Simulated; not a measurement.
# CoHg3: a trial structure relaxed, part 3 of 3

Aim: relax CoHg3 from this start, A15 type (Pm-3n, No. 223), and see where it ends.

DFT PBE, scalar-relativistic, plane waves, PAW. The steps go on from the part before.

## 4. Relaxation repeated from the new cell

The input, input.yaml:

```yaml
crystal:
  lattice:
    - [5.4891750143, 0.0, 0.0]
    - [0.0, 5.4891750143, 0.0]
    - [0.0, 0.0, 5.4891750143]
  atoms:
    - { symbol: Co, position: [0.0, 0.0, 0.0], spin: 1.88 }
    - { symbol: Co, position: [0.5, 0.5, 0.5], spin: 1.88 }
    - { symbol: Hg, position: [0.0, 0.5, 0.25] }
    - { symbol: Hg, position: [0.0, 0.5, 0.75] }
    - { symbol: Hg, position: [0.25, 0.0, 0.5] }
    - { symbol: Hg, position: [0.75, 0.0, 0.5] }
    - { symbol: Hg, position: [0.5, 0.75, 0.0] }
    - { symbol: Hg, position: [0.5, 0.25, 0.0] }
basis:
  ecutwfc: 420
kpoints:
  mp_grid: { grid: [8, 8, 8] }
hamiltonian:
  xc: pbe
scf:
  occupations: { method: gaussian, width: 0.1 }
output:
  forces: true
  stress: true
  eigenvalues: true
  populations: true
magnetization:
  spin_polarized: true
relax:
  adjacent_minimum: "off"
  f_tol: 0.01
  max_steps: 80
  cell: { stress_tol: 0.05 }
```

Launch:

```console
> dft run input.yaml --threads 1 --pin off --max-ram 2560MiB --backend cpu --events-out ev --progress --plain --runs-dir out
```

The log of the run:

```text
Warning: RAYON_NUM_THREADS=1 ignored (pool sized by the plan → 1); use --threads N
Engine: dft, x86_64-unknown-linux-gnu
Pseudopotentials: kind: paw
Pseudopotential: Co, paw, valence charge 17, recommended cutoff 420 eV (normal), Co.paw
Pseudopotential: Hg, paw, valence charge 20, recommended cutoff 420 eV (normal), Hg.paw
Functional definition: PBE
  parameter kappa = 0.804
  parameter beta = 0.06672455060314922
  exchange = pbe_x(kappa = kappa, mu = beta*pi^2/3)
  correlation = pbe_c(beta = beta)
Crystal: 8 atoms, lattice volume = 165.395 Å³
Basis set: ecut = 420 eV, 3239 PW (Γ), exchange–correlation on 80×80×80 points (8 copies of the dense FFT grid, shifted against one another)
Bands: 95, of which v1, the nominal top of the filled ones, is band 77 counted from 1 (76 counted from 0)
Symmetry: 48 space group operations
Space group: Pm-3n (ITA 223), of the structure as read, at distance tolerance 5.5e-5 Å
Magnetic group: BNS 223.104 (UNI 1606), of the structure as read, at distance tolerance 5.5e-5 Å
k-points: 35 of 512
Non-local potential: Co, projectors of the file, l = 0: 3, l = 1: 2, l = 2: 3, l = 3: 1
Non-local potential: Hg, projectors of the file, l = 0: 3, l = 1: 2, l = 2: 2, l = 3: 1
PAW form: soft (Blöchl's): semilocal exchange-correlation on the pseudo side does not see the compensation charge
PAW one-centre angular grid: Co, 590 points (default); XC on 64 Gauss nodes
PAW one-centre angular grid: Hg, 590 points (default); XC on 64 Gauss nodes
Initial density: superposition of atomic densities (chi_scale 0.1, normalization cell)
Starting moments: Σ|m| = 3.76 μB on 2 of 8 sites
Initial wavefunctions: pseudopotential atomic-orbital guess
Functional: x = pbe(κ = 0.804, μ = 0.2195149727645171), c = pbe(β = 0.06672455060314922)
SCF iter   1: F=—  HF=-93126.324702 eV  |F-HF|=—  |Δ(HF+E_count)|=         —  Δρ=3.79e-2 (↑3.79e-2 ↓3.77e-2)  dr2=1.17e1  dr2_m=7.57e-3  M=3.351 μB ∫|m|=3.659 μB  β_m=0.30  ethr=3.10e-3  ⟨swp⟩=5.3  Hψ=21208  notcnv=0  defer=152
Mixer restart at iter 1: flushing history
preconditioner: auto → Kerker (q_TF=auto, 2.696 Å⁻¹)  [metal: Δε(μ)=0.002 eV  Ē_g=9.874 eV  σ=0.100 eV  W_gap=0.01  n_scr=56 (ndim 8)  ℏωp=27.4 eV  f_vac=0.000  D(μ)=14.60/eV (n_scr^D=178)]
spin=Collinear: Kerker preconditioning applied to the charge; magnetization (m = ρ↑ − ρ↓) channel mixes plain (no charge-response kernel on spin).
SCF iter   2: F=—  HF=-93128.104792 eV  |F-HF|=—  |Δ(HF+E_count)|=    1.78e0  Δρ=1.90e-2 (↑1.66e-2 ↓1.90e-2)  dr2=4.34e0  dr2_m=5.43e-3  M=3.321 μB ∫|m|=3.670 μB  β_m=0.43  ethr=3.10e-3  ⟨swp⟩=2.0  Hψ=9060  notcnv=0  defer=702
SCF iter   3: F=—  HF=-93128.603242 eV  |F-HF|=—  |Δ(HF+E_count)|=   4.98e-1  Δρ=1.53e-2 (↑8.70e-3 ↓1.53e-2)  dr2=2.04e0  dr2_m=2.86e-2  M=3.138 μB ∫|m|=3.533 μB  β_m=0.51  ethr=2.82e-3  ⟨swp⟩=2.0  Hψ=8161  notcnv=0  defer=706
SCF iter   4: F=—  HF=-93128.282321 eV  |F-HF|=—  |Δ(HF+E_count)|=   3.21e-1  Δρ=1.00e-2 (↑1.00e-2 ↓5.68e-3)  dr2=2.08e-1  dr2_m=1.37e-2  M=3.037 μB ∫|m|=3.465 μB  β_m=0.75  ethr=1.33e-3  ⟨swp⟩=2.9  Hψ=9048  notcnv=0  defer=712
SCF iter   5: F=—  HF=-93128.425223 eV  |F-HF|=—  |Δ(HF+E_count)|=         —  Δρ=1.12e-2 (↑3.30e-3 ↓1.12e-2)  dr2=2.06e-1  dr2_m=2.68e-2  M=3.188 μB ∫|m|=3.666 μB  β_m=0.75  ethr=1.35e-4  ⟨swp⟩=2.0  Hψ=13205  notcnv=0  defer=707
Mixer restart at iter 5: flushing history
SCF iter   6: F=—  HF=-93128.493796 eV  |F-HF|=—  |Δ(HF+E_count)|=   6.86e-2  Δρ=7.23e-3 (↑7.23e-3 ↓4.04e-3)  dr2=8.97e-2  dr2_m=4.12e-3  M=3.171 μB ∫|m|=3.657 μB  β_m=0.63  ethr=1.34e-4  ⟨swp⟩=2.0  Hψ=12167  notcnv=0  defer=707
SCF iter   7: F=—  HF=-93128.452793 eV  |F-HF|=—  |Δ(HF+E_count)|=         —  Δρ=4.65e-3 (↑6.04e-4 ↓4.65e-3)  dr2=3.48e-2  dr2_m=6.96e-3  M=3.219 μB ∫|m|=3.720 μB  β_m=0.63  ethr=5.83e-5  ⟨swp⟩=2.0  Hψ=13197  notcnv=0  defer=712
Mixer restart at iter 7: flushing history
SCF iter   8: F=—  HF=-93128.457393 eV  |F-HF|=—  |Δ(HF+E_count)|=   4.60e-3  Δρ=2.75e-3 (↑2.75e-3 ↓1.40e-3)  dr2=1.05e-2  dr2_m=7.92e-4  M=3.204 μB ∫|m|=3.704 μB  β_m=0.55  ethr=2.26e-5  ⟨swp⟩=2.0  Hψ=12103  notcnv=0  defer=711
SCF iter   9: F=—  HF=-93128.453563 eV  |F-HF|=—  |Δ(HF+E_count)|=   3.83e-3  Δρ=1.19e-3 (↑3.68e-4 ↓1.19e-3)  dr2=2.10e-3  dr2_m=7.71e-4  M=3.217 μB ∫|m|=3.720 μB  β_m=0.65  ethr=6.83e-6  ⟨swp⟩=2.0  Hψ=12950  notcnv=0  defer=710
SCF iter  10: F=—  HF=-93128.453610 eV  |F-HF|=—  |Δ(HF+E_count)|=   4.71e-5  Δρ=3.60e-4 (↑3.60e-4 ↓3.19e-4)  dr2=3.03e-4  dr2_m=1.33e-5  M=3.210 μB ∫|m|=3.713 μB  β_m=0.82  ethr=1.36e-6  ⟨swp⟩=2.0  Hψ=7412  notcnv=0  defer=709
SCF iter  11: F=—  HF=-93128.453677 eV  |F-HF|=—  |Δ(HF+E_count)|=   6.65e-5  Δρ=1.93e-4 (↑1.93e-4 ↓1.29e-4)  dr2=3.57e-5  dr2_m=1.66e-5  M=3.210 μB ∫|m|=3.713 μB  β_m=0.91  ethr=1.97e-7  ⟨swp⟩=2.0  Hψ=11667  notcnv=0  defer=709
SCF iter  12: F=—  HF=-93128.453645 eV  |F-HF|=—  |Δ(HF+E_count)|=   3.13e-5  Δρ=9.07e-5 (↑2.49e-5 ↓9.07e-5)  dr2=7.68e-6  dr2_m=4.04e-6  M=3.213 μB ∫|m|=3.715 μB  β_m=0.96  ethr=2.32e-8  ⟨swp⟩=2.0  Hψ=11674  notcnv=0  defer=710
SCF iter  13: F=—  HF=-93128.453653 eV  |F-HF|=—  |Δ(HF+E_count)|=   7.24e-6  Δρ=2.90e-5 (↑7.94e-6 ↓2.90e-5)  dr2=5.88e-7  dr2_m=3.28e-7  M=3.214 μB ∫|m|=3.716 μB  β_m=0.96  ethr=4.99e-9  ⟨swp⟩=2.0  Hψ=11687  notcnv=0  defer=710
SCF iter  14: F=—  HF=-93128.453654 eV  |F-HF|=—  |Δ(HF+E_count)|=   1.05e-6  Δρ=6.57e-6 (↑5.17e-6 ↓6.57e-6)  dr2=6.17e-8  dr2_m=1.78e-8  M=3.214 μB ∫|m|=3.716 μB  β_m=0.98  ethr=3.82e-10  ⟨swp⟩=2.0  Hψ=11680  notcnv=0  defer=710
SCF iter  15: F=—  HF=-93128.453654 eV  |F-HF|=—  |Δ(HF+E_count)|=   6.32e-8  Δρ=2.11e-6 (↑1.80e-6 ↓2.11e-6)  dr2=1.32e-8  dr2_m=3.72e-9  M=3.214 μB ∫|m|=3.716 μB  β_m=0.99  ethr=4.01e-11  ⟨swp⟩=2.0  Hψ=11698  notcnv=0  defer=710
SCF iter  16: F=-93128.453654 eV  HF=-93128.453654 eV  |F-HF|=5.76e-9  |Δ(HF+E_count)|=   1.08e-9  Δρ=1.78e-6 (↑5.62e-7 ↓1.78e-6)  dr2=6.88e-9  dr2_m=6.73e-10  M=3.214 μB ∫|m|=3.716 μB  ethr=8.60e-12  ⟨swp⟩=8.7  Hψ=27781  notcnv=0
SCF 1 converged in 16 iterations: F = -93128.453654 eV  dr2 = 6.88e-9
relax step   1: F+E_penalty+E_count = -93128.45365361 eV  Δ(F+E_penalty+E_count) = +0.000e0 eV  max|allowed force component| = 2.195e-17 eV/Å  Δτ_max = 0.0000 Å  P = -0.003 GPa  Ω = 165.395 Å³  (16 SCF iters, dr2 threshold 1.00e-7 eV, accepted)
Initial density: handed on by an earlier stage of this run
Starting moments: Σ|m| = 3.76 μB on 2 of 8 sites; this step starts from the density that it was given
Initial wavefunctions: pseudopotential atomic-orbital guess (no wavefunctions were taken with the density)
iter 1 solved again at ethr=3.77e-8 eV; its pass at ethr=3.10e-3 eV (dr2=5.80e-5 eV) is discarded
SCF iter   1: F=—  HF=-93128.453654 eV  |F-HF|=—  |Δ(HF+E_count)|=         —  Δρ=1.12e-6 (↑5.97e-7 ↓1.12e-6)  dr2=2.48e-9  dr2_m=2.57e-10  M=3.214 μB ∫|m|=3.716 μB  β_m=0.65  ethr=3.77e-8  ⟨swp⟩=3.5  Hψ=39231  notcnv=0
eigensolver tolerance schedule: the retry pair's looser diagonalisation over-reported the residual by 23398.54 of it (diagonalisation noise at 0.40 of the residual, at the tolerance the schedule requests for it); recorded, not acted on — ethr = c·dr2/N_el stays at c = 1.0e-1
preconditioner: auto → Kerker (q_TF=auto, 2.391 Å⁻¹)  [metal: Δε(μ)=0.003 eV  Ē_g=10.442 eV  σ=0.100 eV  W_gap=0.02  n_scr=32 (ndim 8)  ℏωp=27.4 eV  f_vac=0.000  D(μ)=13.49/eV (n_scr^D=170)]
spin=Collinear: Kerker preconditioning applied to the charge; magnetization (m = ρ↑ − ρ↓) channel mixes plain (no charge-response kernel on spin).
SCF iter   2: F=—  HF=-93128.453654 eV  |F-HF|=—  |Δ(HF+E_count)|=   5.54e-7  Δρ=7.91e-7 (↑7.91e-7 ↓6.22e-7)  dr2=1.65e-9  dr2_m=4.05e-11  M=3.214 μB ∫|m|=3.716 μB  β_m=0.38  ethr=1.61e-12  ⟨swp⟩=3.0  Hψ=16001  notcnv=0
SCF iter   3: F=—  HF=-93128.453654 eV  |F-HF|=—  |Δ(HF+E_count)|=  4.37e-10  Δρ=3.06e-7 (↑2.26e-7 ↓3.06e-7)  dr2=3.93e-10  dr2_m=1.21e-11  M=3.214 μB ∫|m|=3.716 μB  β_m=0.64  ethr=1.07e-12  ⟨swp⟩=2.0  Hψ=11673  notcnv=0
SCF iter   4: F=—  HF=-93128.453654 eV  |F-HF|=—  |Δ(HF+E_count)|=  1.46e-11  Δρ=1.82e-7 (↑1.19e-7 ↓1.82e-7)  dr2=1.03e-10  dr2_m=8.43e-12  M=3.214 μB ∫|m|=3.716 μB  β_m=0.78  ethr=1.00e-12  ⟨swp⟩=1.0  Hψ=6650  notcnv=0
SCF iter   5: F=—  HF=-93128.453654 eV  |F-HF|=—  |Δ(HF+E_count)|=  2.91e-11  Δρ=1.43e-7 (↑7.65e-8 ↓1.43e-7)  dr2=2.69e-11  dr2_m=4.40e-12  M=3.214 μB ∫|m|=3.716 μB  β_m=0.89  ethr=1.00e-12  ⟨swp⟩=1.1  Hψ=6655  notcnv=0
SCF iter   6: F=—  HF=-93128.453654 eV  |F-HF|=—  |Δ(HF+E_count)|=  2.91e-11  Δρ=1.07e-7 (↑3.37e-8 ↓1.07e-7)  dr2=1.31e-11  dr2_m=4.00e-12  M=3.214 μB ∫|m|=3.716 μB  β_m=0.94  ethr=1.00e-12  ⟨swp⟩=1.0  Hψ=6650  notcnv=0
SCF iter   7: F=—  HF=-93128.453654 eV  |F-HF|=—  |Δ(HF+E_count)|=  4.37e-11  Δρ=7.78e-8 (↑2.57e-8 ↓7.78e-8)  dr2=1.01e-11  dr2_m=2.04e-12  M=3.214 μB ∫|m|=3.716 μB  β_m=0.97  ethr=1.00e-12  ⟨swp⟩=1.0  Hψ=6650  notcnv=0
SCF iter   8: F=-93128.453654 eV  HF=-93128.453654 eV  |F-HF|=0.00e0  |Δ(HF+E_count)|=  5.82e-11  Δρ=8.17e-8 (↑1.94e-8 ↓8.17e-8)  dr2=1.19e-11  dr2_m=2.57e-12  M=3.214 μB ∫|m|=3.716 μB  ethr=1.00e-12  ⟨swp⟩=2.0  Hψ=18565  notcnv=0
SCF 2 converged in 8 iterations: F = -93128.453654 eV  dr2 = 1.19e-11
relax step   2: F+E_penalty+E_count = -93128.45365362 eV  Δ(F+E_penalty+E_count) = -5.530e-9 eV  max|allowed force component| = 3.821e-17 eV/Å  Δτ_max = 0.0000 Å  P = -0.003 GPa  Ω = 165.395 Å³  stress off target by 3.04e-3 GPa  SCF on the basis re-selected at this cell (its energy is not comparable with the rows above)  (8 SCF iters)
basis re-selected at this cell: Δ(F+E_penalty+E_count) = -5.530e-9 eV, ΔP = -0.000 GPa vs the last step (what re-selecting the basis moved, of the pressure what is left beyond the Pulay correction that the steps carried, after the strain that the cell walked since its last selection, with what the two solves' SCF thresholds leave and, on support functions, any second-order correction that the steps lacked; it is no measure of the basis error at this ecutwfc). This SCF's stress stands 3.04e-3 GPa from its target on what of the cell is left free (relax.cell.stress_tol is 5.00e-2 GPa) and its largest allowed force component is 3.82e-17 eV/Å (relax.f_tol is 1.00e-2 eV/Å): within both
SCF converged after 8 iterations
Magnetization: 3.2139 μB (78.6070 up, 75.3930 down)
Absolute magnetization: 3.7313 μB (∫|ρ↑−ρ↓|, with the PAW one-centre terms)
Spin contamination: 0.2541 ħ² per cell (⟨S²⟩ above its minimum at these occupations)
Per-site moments (μB) at R_I (Å): [(1.706971054387494, 1.2657736237129686), (1.7069710543874919, 1.2657736237129686), (-0.004488893691102486, 1.132142346699375), (-0.0044888936911026325, 1.132142346699375), (-0.004488893691102353, 1.132142346699375), (-0.004488893691102691, 1.132142346699375), (-0.0044888936911028805, 1.132142346699375), (-0.004488893691102743, 1.132142346699375)]
Free energy (F): -93128.453654 eV
Harris-Foulkes:  -93128.453654 eV  (|F-HF|=0.00e0)
Internal energy: -93128.386216 eV  (E = F + TS)
E sigma→0 (E₀):  -93128.419935 eV
Entropy (-TS):   -0.067438 eV (-8.430 meV/atom)
Fermi energy:    15.325167 eV
--- Per-component energies (eV) ---
  E_band       = -2875.169612
  E_kinetic    = 4518.769030
  E_local      = -21277.567259  (includes V_loc(G=0)·N_el)
  E_nonlocal   = 1366.526795
  E_hartree    = 9071.227343
  E_xc         = -1634.867964
  E_vxc        = -1976.625539  (∫ρ·V_xc dr)
  E_paw        = -62709.958724  (= ΣΔE_a)
  E_vpaw       = -3648.732561  (= ΣTr[D̂ρ^β])
  E_aug_tail   = 0.005638  (compensation charges beyond the density's cutoff)
  E_ewald      = -22462.521075
  E_smearing   = -0.067438  (= −TS)
  E_closure    = 0.000000  (closes the sum)
  Σ components = -93128.453654   (vs F -93128.453654, Δ=0.00e0)
--- Forces (eV/Å), atoms counted from 1 ---
  atom   1  Co    -0.00000000    -0.00000000     0.00000000
  atom   2  Co     0.00000000    -0.00000000     0.00000000
  atom   3  Hg     0.00000000    -0.00000000    -0.00000000
  atom   4  Hg     0.00000000     0.00000000     0.00000000
  atom   5  Hg    -0.00000000    -0.00000000     0.00000000
  atom   6  Hg    -0.00000000     0.00000000     0.00000000
  atom   7  Hg     0.00000000     0.00000000    -0.00000000
  atom   8  Hg    -0.00000000     0.00000000     0.00000000
  max |Σ_I F_I| component: 4.59e-17 eV/Å
--- Stress (GPa, compression-positive) ---
       -0.003044       0.000000       0.000000
        0.000000      -0.003044       0.000000
        0.000000       0.000000      -0.003044
  P = ⅓ Tr σ = -0.0030 GPa (-0.030 kbar)
--- Band table (eV; the first three rows and the last of 70) ---
  k-point 0 ↑: bands = ["-99.7579", "-99.7574", "-99.7574", "-99.7519", "-99.7519", "-99.7519", "-79.9810", "-79.9809", "-48.3227", "-48.3227", "-48.3173", "-48.1848", "-48.1848", "-48.1848", "-48.1762", "-48.1762", "-48.1762", "-48.1714", "-48.1714", "-48.1714", "-48.1678", "-48.1678", "-48.1678", "-48.1643", "-48.1643", "-48.1643", "-43.3021", "-43.3021", "-43.3021", "-43.3021", "-43.3021", "-43.3021", "5.7331", "6.3908", "6.3908", "7.0449", "7.1280", "7.1280", "7.1280", "7.6667", "7.6667", "7.6667", "7.7797", "7.8321", "8.1555", "8.1555", "8.1716", "8.1716", "8.1716", "8.7324", "8.7324", "8.7324", "9.0078", "9.0078", "9.1376", "9.1376", "9.1376", "9.1656", "9.1656", "9.1656", "9.1723", "9.1723", "9.1723", "11.3154", "11.3154", "13.3059", "13.3059", "13.3059", "13.4830", "13.4830", "13.4905", "13.4905", "13.4905", "13.5774", "13.5774", "13.5774", "14.4918", "14.4918", "14.7253", "17.4517", "17.4517", "18.0604", "18.0604", "18.0604", "19.1122", "19.5050", "19.5050", "19.5050", "20.1543", "20.1543", "20.1543", "22.3956", "23.3653", "23.3653", "23.3653"]
  k-point 1 ↑: bands = ["-99.7578", "-99.7574", "-99.7573", "-99.7521", "-99.7519", "-99.7519", "-79.9809", "-79.9809", "-48.3226", "-48.3205", "-48.3142", "-48.1846", "-48.1846", "-48.1843", "-48.1815", "-48.1762", "-48.1762", "-48.1722", "-48.1716", "-48.1716", "-48.1677", "-48.1676", "-48.1676", "-48.1645", "-48.1645", "-48.1644", "-43.3021", "-43.3021", "-43.3021", "-43.3021", "-43.3021", "-43.3021", "5.8078", "6.3848", "6.4691", "7.0875", "7.1103", "7.1549", "7.1549", "7.6021", "7.6913", "7.6913", "7.8431", "7.8501", "8.1349", "8.1349", "8.1559", "8.1692", "8.1981", "8.7137", "8.7268", "8.7268", "8.9676", "8.9819", "8.9917", "8.9917", "9.0378", "9.1644", "9.1644", "9.1838", "9.1982", "9.2986", "9.2986", "10.9454", "11.3657", "13.0833", "13.2456", "13.2456", "13.4077", "13.4973", "13.5013", "13.5013", "13.5155", "13.5767", "13.7186", "13.7186", "14.4982", "14.5555", "15.3926", "16.4783", "17.0541", "17.7645", "17.7645", "18.7258", "19.0358", "19.0358", "19.2862", "20.2401", "20.4780", "21.0877", "21.0877", "22.2168", "23.0085", "23.0085", "23.1574"]
  k-point 2 ↑: bands = ["-99.7577", "-99.7575", "-99.7567", "-99.7528", "-99.7519", "-99.7519", "-79.9809", "-79.9809", "-48.3222", "-48.3200", "-48.2995", "-48.1971", "-48.1841", "-48.1841", "-48.1828", "-48.1761", "-48.1761", "-48.1737", "-48.1719", "-48.1719", "-48.1674", "-48.1674", "-48.1673", "-48.1650", "-48.1650", "-48.1648", "-43.3021", "-43.3021", "-43.3021", "-43.3021", "-43.3021", "-43.3021", "5.9862", "6.3661", "6.7161", "7.0904", "7.2235", "7.2235", "7.2306", "7.4669", "7.7663", "7.7663", "7.9009", "7.9765", "8.0500", "8.0500", "8.1562", "8.1588", "8.2792", "8.6594", "8.6872", "8.6872", "8.7656", "8.8177", "8.8177", "8.8975", "8.9281", "9.1610", "9.1610", "9.2170", "9.2356", "9.4302", "9.4302", "10.0796", "11.5196", "13.1119", "13.1329", "13.1784", "13.1784", "13.4966", "13.4966", "13.5148", "13.5740", "13.5943", "14.0630", "14.0630", "14.5200", "14.5391", "15.3554", "16.2069", "16.9420", "16.9420", "17.1017", "18.7773", "19.0171", "19.0171", "20.3255", "20.4925", "21.8316", "22.0407", "22.0407", "22.3125", "22.6506", "22.7252", "22.7252"]
  k-point 34 ↓: bands = ["-99.7556", "-99.7556", "-99.7556", "-99.7556", "-99.7556", "-99.7556", "-78.0955", "-78.0955", "-48.2509", "-48.2509", "-48.2509", "-48.2509", "-48.2509", "-48.2509", "-48.1792", "-48.1792", "-48.1719", "-48.1719", "-48.1719", "-48.1719", "-48.1719", "-48.1719", "-48.1685", "-48.1685", "-48.1685", "-48.1685", "-41.4556", "-41.4556", "-41.4556", "-41.4556", "-41.4556", "-41.4556", "7.7883", "7.7883", "7.7883", "7.7883", "7.7883", "7.7883", "7.8841", "7.8841", "7.8841", "7.8841", "7.8841", "7.8841", "8.0646", "8.0646", "8.1410", "8.1410", "8.1410", "8.1410", "8.1715", "8.1715", "8.1715", "8.1715", "8.1715", "8.1715", "8.7972", "8.7972", "8.7972", "8.7972", "8.7972", "8.7972", "10.7779", "10.7779", "10.7779", "10.7779", "10.7779", "10.7779", "12.9358", "12.9358", "15.1325", "15.1325", "15.1325", "15.1325", "15.4087", "15.4087", "15.4087", "15.4087", "15.4087", "15.4087", "21.5115", "21.5115", "21.5115", "21.5115", "21.5115", "21.5115", "23.3892", "23.3892", "23.4992", "23.4992", "23.4992", "23.4992", "23.9349", "23.9349", "23.9349"]
--- Relaxed structure (1 steps of the walk, 1 accepted, 1 SCFs on fresh bases) ---
  F+E_penalty+E_count = -93128.45365362 eV   max|allowed force component| = 3.821e-17 eV/Å   (the final SCF, on the basis selected at the relaxed cell)
  cell:  # Å, volume = 165.3946 Å³
    - [5.4891750143, 0.0, 0.0]
    - [0.0, 5.4891750143, 0.0]
    - [0.0, 0.0, 5.4891750143]
  atoms:
    - { symbol: Co, position: [0.0, 0.0, 0.0] }
    - { symbol: Co, position: [0.5, 0.5, 0.5] }
    - { symbol: Hg, position: [0.0, 0.5, 0.25] }
    - { symbol: Hg, position: [0.0, 0.5, 0.75] }
    - { symbol: Hg, position: [0.25, 0.0, 0.5] }
    - { symbol: Hg, position: [0.75, 0.0, 0.5] }
    - { symbol: Hg, position: [0.5, 0.75, 0.0] }
    - { symbol: Hg, position: [0.5, 0.25, 0.0] }
--- Löwdin populations: 8 sites ---
  site symbol       q [e]    m [muB]
     0     Co     17.0946     1.6750
     1     Co     17.0946     1.6750
     2     Hg     19.5215     0.0145
     3     Hg     19.5215     0.0145
     4     Hg     19.5215     0.0145
     5     Hg     19.5215     0.0145
     6     Hg     19.5215     0.0145
     7     Hg     19.5215     0.0145
  spilling = 0.017416 (of n_electrons = 154.000000)
```

Run time: 2.8 min. Hardware: 1 thread of Intel Xeon Platinum 8488C (Sapphire Rapids), shared host; peak memory 1 GiB.

The steps of the relaxation:

```csv
step,energy from step 1 (eV/cell),largest force component (eV/Å),pressure (GPa),volume (Å³)
1,0.0000,0.0000,0.00,165.39
2,0.0000,0.0000,0.00,165.39
```

Step 1 is the start. Step 2 repeats the geometry before it on a plane-wave basis chosen anew for that cell, so its energy need not be comparable with the rows above.

|  | before | after | change |
| --- | --- | --- | --- |
| a (Å) | 5.489 | 5.489 | 0.0 % |
| b (Å) | 5.489 | 5.489 | 0.0 % |
| c (Å) | 5.489 | 5.489 | 0.0 % |
| volume (Å³/atom) | 20.67 | 20.67 | 0.0 % |
| shortest distance (Å) | 2.745 | 2.745 | 0.0 % |
| space group (0.01 Å) | Pm-3n | Pm-3n | same |

The run keeps the 48 symmetry operations of the start, so it could not have lowered the symmetry.

Site by site:

| atom | moment in the atom's sphere (μB) | Löwdin electrons |
| --- | --- | --- |
| Co1 | 1.71 | 17.09 |
| Co2 | 1.71 | 17.09 |
| Hg3 | 0.00 | 19.52 |
| Hg4 | 0.00 | 19.52 |
| Hg5 | 0.00 | 19.52 |
| Hg6 | 0.00 | 19.52 |
| Hg7 | 0.00 | 19.52 |
| Hg8 | 0.00 | 19.52 |

The Löwdin counts miss 2.68 of the 154 electrons, which the atomic orbitals do not span, so they are no charges.

## 5. Results

This closing draws on all 3 parts. Changes of volume or cell count from the first structure of part 1.

Formation energies count from the elements, computed with the same settings in runs not shown here.

```
                          quantity                                                                      value
                              cell  a = 5.489 Å, b = 5.489 Å, c = 5.489 Å, α = 90.00°, β = 90.00°, γ = 90.00°
                       space group                                                            Pm-3n (No. 223)
                            volume                                                              20.67 Å³/atom
                   gap on the mesh                                                               none (metal)
formation energy from the elements                                                             +0.567 eV/atom
                    largest moment                                                                    1.71 μB
```

The space group stayed Pm-3n, and from the first guess the volume went from 22.09 to 20.67 Å³/atom. The formation energy of +0.57 eV/atom is positive, so the elements lie lower than this structure; another structure of the compound can lie lower. The runs treat Hg without spin-orbit coupling.
